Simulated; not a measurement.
Write a Python script for the Python package of the program (0.2.0) that makes a rigid scan of one bond angle of GeH2OS, SMILES [OH][Ge][SH]. Use (for the species named): PBE, def2-SVP basis, multiplicity 1.

```yaml
atoms:
  - { symbol: O, position_ang: [-1.3709, -1.1685, 0.1405] }
  - { symbol: Ge, position_ang: [-0.7211, 0.5119, -0.0243] }
  - { symbol: S, position_ang: [1.4140, 0.3542, -0.5095] }
  - { symbol: H, position_ang: [-0.8714, -1.5156, 0.8958] }
  - { symbol: H, position_ang: [1.5994, 1.7444, -0.5439] }
```

Script `geh2os.py`:
```python
'''Energy of GeH2OS against one bond angle.'''

from dataclasses import dataclass
import logging
import sys

import dft as az
from ase import Atoms

logging.basicConfig(stream=sys.stdout, format='%(name)s: %(message)s')
logger = logging.getLogger('dft_job')
logger.setLevel(logging.INFO)


@dataclass(frozen=True)
class Options:
    basis_set: str = 'def2-SVP'
    xc: str = 'pbe'
    fmax: float = 0.02


settings = Options()

atoms = Atoms(['O', 'Ge', 'S', 'H', 'H'], positions=[
    (-1.3709, -1.1685, 0.1405),
    (-0.7211, 0.5119, -0.0243),
    (1.414, 0.3542, -0.5095),
    (-0.8714, -1.5156, 0.8958),
    (1.5994, 1.7444, -0.5439),
])

# relax first, so that the scan starts from a minimum
first = az.Crystal.molecule_from_ase(atoms).calculation()
first = first.basis(gaussian=settings.basis_set).functional(settings.xc)
first = first.relax(force_tolerance=settings.fmax, max_steps=80)
atoms.positions = first.run(threads=1).report['positions_ang']

rows = []
for angle in [85, 95, 105, 115, 125, 140, 160]:
    bent = atoms.copy()
    bent.set_angle(1, 0, 3, angle, indices=[3])
    model = (
        az.Crystal.molecule_from_ase(bent).calculation()
        .basis(gaussian=settings.basis_set)
        .functional(settings.xc)
    )
    rows.append((angle, model.run(threads=1).report['free_energy_ev']))
floor = min(e for _, e in rows)
for angle, e in rows:
    logger.info(f'angle Ge1-O0-H3 = {angle:3d} deg   {1000 * (e - floor):9.1f} meV')
```

```console
$ python geh2os.py
dft_job: angle Ge1-O0-H3 =  85 deg       375.1 meV
dft_job: angle Ge1-O0-H3 =  95 deg       154.1 meV
dft_job: angle Ge1-O0-H3 = 105 deg        37.0 meV
dft_job: angle Ge1-O0-H3 = 115 deg         0.0 meV
dft_job: angle Ge1-O0-H3 = 125 deg        24.5 meV
dft_job: angle Ge1-O0-H3 = 140 deg       138.9 meV
dft_job: angle Ge1-O0-H3 = 160 deg       339.1 meV
```

The scan is rigid, and the energies are electronic, in a modest basis. The zero is the lowest point of the grid, which needn't be the minimum. Run time: 40 s on 1 thread of Arm Neoverse N1, on a shared host, peak memory 0.21 GiB.
